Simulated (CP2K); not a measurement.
# CH4FGa (SMILES [CH3][GaH][F]): a first try and a second

Wanted: the energy of CH4FGa, IPEA1-xTB.

The calculation is run with CP2K 2026.2.

4 further runs of the same task are left out: 4 set aside as unsound or not needed.

## Step 1: The molecule

CH4FGa has 7 atoms, charge 0, and is taken as a singlet. SMILES: `[CH3][GaH][F]`. The shape is that of a PBE0-D4/def2-TZVP optimisation.

Bond lengths: C1–Ga2 1.950 Å, Ga2–F3 1.767 Å, C1–H4 1.093 Å, C1–H5 1.091 Å, C1–H6 1.091 Å, Ga2–H7 1.559 Å. Angles: C1–Ga2–F3 114.1°, C1–Ga2–H7 133.5°, F3–Ga2–H7 112.5°, Ga2–C1–H4 109.4°, Ga2–C1–H5 110.1°, Ga2–C1–H6 111.7°, H4–C1–H5 108.0°, H4–C1–H6 107.9°, H5–C1–H6 109.6°.

## Step 2: The input as first written

File mol.inp:

```
&FORCE_EVAL
   METHOD QUICKSTEP
   &DFT
      &QS
         METHOD XTB
         EPS_DEFAULT 1.0E-10
         &XTB
            GFN_TYPE TBLITE
            &TBLITE
               METHOD IPEA1
            &END TBLITE
            CHECK_ATOMIC_CHARGES F
         &END XTB
      &END QS
      &POISSON
         PERIODIC NONE
         POISSON_SOLVER ANALYTIC
      &END POISSON
      &SCF
         SCF_GUESS ATOMIC
         EPS_SCF 1.0E-07
         MAX_SCF 150
         ADDED_MOS 2
         &DIAGONALIZATION
            ALGORITHM STANDARD
         &END DIAGONALIZATION
         &MIXING
            METHOD DIRECT_P_MIXING
            ALPHA 0.4
         &END MIXING
         &SMEAR ON
            METHOD FERMI_DIRAC
            ELECTRONIC_TEMPERATURE [K] 300
         &END SMEAR
      &END SCF
      &PRINT
         &MOMENTS
            PERIODIC F
            REFERENCE COM
            MAX_MOMENT 1
         &END MOMENTS
         &MO ON
            ENERGIES T
            OCCUPATION_NUMBERS T
            NDIGITS 6
            &EACH
               QS_SCF 0
            &END EACH
            ADD_LAST NUMERIC
         &END MO
         &HIRSHFELD OFF
         &END HIRSHFELD
      &END PRINT
   &END DFT
   &SUBSYS
      &CELL
         ABC [Ang] 15.4 15.9 14.5
         PERIODIC NONE
      &END CELL
      &COORD
         C     -0.636400     0.652900    -0.190800
         Ga     0.635100    -0.796500     0.098700
         F      1.908900    -0.415700     1.262200
         H     -1.465200     0.555000     0.515700
         H     -0.154100     1.614900    -0.013500
         H     -1.050800     0.631100    -1.199700
         H      0.762400    -2.241700    -0.472600
      &END COORD
      &TOPOLOGY
         &CENTER_COORDINATES
         &END CENTER_COORDINATES
      &END TOPOLOGY
   &END SUBSYS
&END FORCE_EVAL
&GLOBAL
   PROJECT_NAME mol
   RUN_TYPE ENERGY
   PRINT_LEVEL MEDIUM
&END GLOBAL
```

Started as:

```
OMP_NUM_THREADS=1 cp2k.psmp -i mol.inp -o mol.out
```

Standard output:

```text
*******************************************************************************
 *   ___                                                                       *
 *  /   \                                                                      *
 * [ABORT]                                                                     *
 *  \___/                            Unknown unit: Ang                         *
 *    |                                                                        *
 *  O/|                                                                        *
 * /| |                                                                        *
 * / \                                                   common/cp_units.F:384 *
 *******************************************************************************

 ===== Routine Calling Stack =====

            6 val_create_parsing
            5 section_vals_parse
            4 section_vals_parse
            3 section_vals_parse
            2 section_vals_parse
            1 read_input

Program received signal SIGABRT: Process abort signal.

Backtrace for this error:
#0  0x546d2cb8f957 in ???
#1  0x546d4d444cac in __pthread_kill_implementation
#2  0x546d4d3ebfb7 in raise
#3  0x546d4d3d5d37 in abort
#4  0x546d2d262d83 in ???
#5  0x546d2d264297 in ???
#6  0x546d2d264497 in ???
#7  0x546d2d299b03 in ???
#8  0x546d2d3d09a7 in ???
#9  0x546d2d3d1aab in ???
#10  0x546d2d3d367b in ???
#11  0x546d2d3d38f7 in ???
#12  0x546d2d3d38f7 in ???
#13  0x546d2d3d38f7 in ???
#14  0x546d2cca9807 in ???
#15  0x546d2d514e8b in ???
#16  0x546d2d519d0b in ???
#17  0x546d2cc30db3 in ???
#18  0x546d2cc2ef13 in ???
#19  0x546d4d3d6573 in __libc_start_call_main
#20  0x546d4d3d6657 in __libc_start_main_impl
#21  0x546d2cc2f06f in ???
#22  0xffffffffffffffff in ???
```

Wall time 0.18 s (1 thread of Arm Neoverse V2, shared host).

## Step 3: Diagnosis

The program refused the input.

The telling line is `\___/                            Unknown unit: Ang`. The fault: the input holds a word that the program doesn't know.

## Step 4: The mended input

File run.inp:

```
&global
   project_name run
   run_type ENERGY
   print_level MEDIUM
&end global
&force_eval
   method QS
   &dft
      charge 0
      multiplicity 1
      &qs
         method XTB
         eps_default 1.0E-10
         &xtb
            gfn_type TBLITE
            &tblite
               method IPEA1
            &end tblite
            check_atomic_charges F
         &end xtb
      &end qs
      # isolated system
      &poisson
         periodic NONE
         poisson_solver ANALYTIC
      &end poisson
      &scf
         scf_guess ATOMIC
         eps_scf 1.0E-07
         max_scf 150
         added_mos 2
         &diagonalization
            algorithm STANDARD
         &end diagonalization
         &mixing
            method DIRECT_P_MIXING
            alpha 0.4
         &end mixing
         &smear ON
            method FERMI_DIRAC
            electronic_temperature [K] 300
         &end smear
      &end scf
      # extra output
      &print
         &moments
            periodic F
            reference COM
            max_moment 1
         &end moments
         &mo ON
            energies T
            occupation_numbers T
            ndigits 6
            &each
               qs_scf 0
            &end each
            add_last NUMERIC
         &end mo
         &hirshfeld OFF
         &end hirshfeld
      &end print
   &end dft
   &subsys
      &cell
         abc [angstrom] 15.4 15.9 14.5
         periodic NONE
      &end cell
      &coord
         C     -0.636400     0.652900    -0.190800
         Ga     0.635100    -0.796500     0.098700
         F      1.908900    -0.415700     1.262200
         H     -1.465200     0.555000     0.515700
         H     -0.154100     1.614900    -0.013500
         H     -1.050800     0.631100    -1.199700
         H      0.762400    -2.241700    -0.472600
      &end coord
      &topology
         &center_coordinates
         &end center_coordinates
      &end topology
   &end subsys
&end force_eval
```

Started as:

```
OMP_NUM_THREADS=1 cp2k.psmp -i run.inp -o run.out
```

Standard output:

```text
CP2K| version string:                                       CP2K version 2026.2
[...]
 GLOBAL| Method name                                                        CP2K
[...]
 GLOBAL| Run type                                                         ENERGY
[...]
                             - Atoms:                                          7
[...]
                             - Spherical basis functions:                     27
[...]
 Number of electrons:                                                         18
[...]
  *** SCF run converged in    15 steps ***
[...]
  Fermi energy:                                                -0.26959180569231
[...]
 TB_DIPOLE| Moment [Debye]         -2.54013097       0.21666212      -1.80554200
 TB_DIPOLE| Derivative [a.u.]       0.00000000       0.00000000       0.00000000
[...]
 ENERGY| Total FORCE_EVAL ( QS ) energy [hartree]            -11.531560937078536
[...]
```

Wall time 0.22 s (1 thread of Arm Neoverse V2, shared host).

## Step 5: What came out

Level: IPEA1-xTB.

| quantity | value |
| --- | --- |
| total energy | -11.53156 Eh |
| dipole moment (from atomic charges alone) | 3.12 D |
| HOMO energy | -12.66 eV |
| LUMO energy | -6.44 eV |
| HOMO–LUMO gap | 6.22 eV |

The dipole comes from point charges on the atoms alone, without atomic dipoles, so it is partial.
